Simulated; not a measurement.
# C₂H₆AlN, SMILES CC#[N+][AlH3-]: vertical spin-state energies

Computed with the program's Python interface.

Input file `c2h6aln.xyz`:
```text
10

C    -0.98200    1.53120   -1.22400
C    -0.36970    0.54520   -0.43600
N     0.12690   -0.26350    0.18430
Al    1.08210   -1.56660    1.21660
H    -1.52250    2.29980   -0.58060
H    -1.79160    1.11750   -1.89030
H    -0.25270    2.10160   -1.85870
H     0.63280   -3.00470    0.67250
H     0.56670   -1.41470    2.78910
H     2.59300   -1.39690    1.13010
```

The cells in order, each with its output:

**Cell 1**
```python
import warnings

import dft as az
```

**Cell 2**
```python
params = {
    'basis_set': 'aug-cc-pVDZ',
    'xc': 'r2scan0',
}
```

**Cell 3**
```python
warnings.simplefilter('ignore', az.DeckWarning)
```

**Cell 4**
```python
molecule = az.Crystal.molecule_from_extxyz('c2h6aln.xyz')
```

**Cell 5**
```python
calc = molecule.calculation().basis(gaussian=params['basis_set']).functional(params['xc'])
found = {}
for unpaired in [0, 2]:
    summary = calc.spin('collinear', total=unpaired).run().report
    s = unpaired / 2
    found[unpaired] = summary['free_energy_ev']
    print(f'2S+1 = {unpaired + 1}: E = {found[unpaired]:.5f} eV, <S^2> = {abs(summary["mean_field"]["state"]["spin_squared"]):.3f} (pure state {s * (s + 1):.2f})')
lowest = min(found, key=found.get)
for unpaired, e in found.items():
    print(f'multiplicity {unpaired + 1}: {23.060548 * (e - found[lowest]):.1f} kcal/mol above the lowest')
```
Output:
```text
2S+1 = 1: E = -10254.37111 eV, <S^2> = 0.000 (pure state 0.00)
2S+1 = 3: E = -10249.36597 eV, <S^2> = 2.027 (pure state 2.00)
multiplicity 1: 0.0 kcal/mol above the lowest
multiplicity 3: 115.4 kcal/mol above the lowest
```

In order: multiplicity 1 (+0.00 eV) and multiplicity 3 (+5.01 eV), all at the one geometry.

Total energies depend on the basis set; only differences at equal settings carry meaning. The geometry is a force-field or estimated start, not a minimum of this method, and the basis set is short of its limit. All parts are taken at fixed geometry, without zero-point energy. Hardware and time: 94 s on 1 thread of Arm Neoverse V2, on a shared host, peak memory 0.69 GiB.
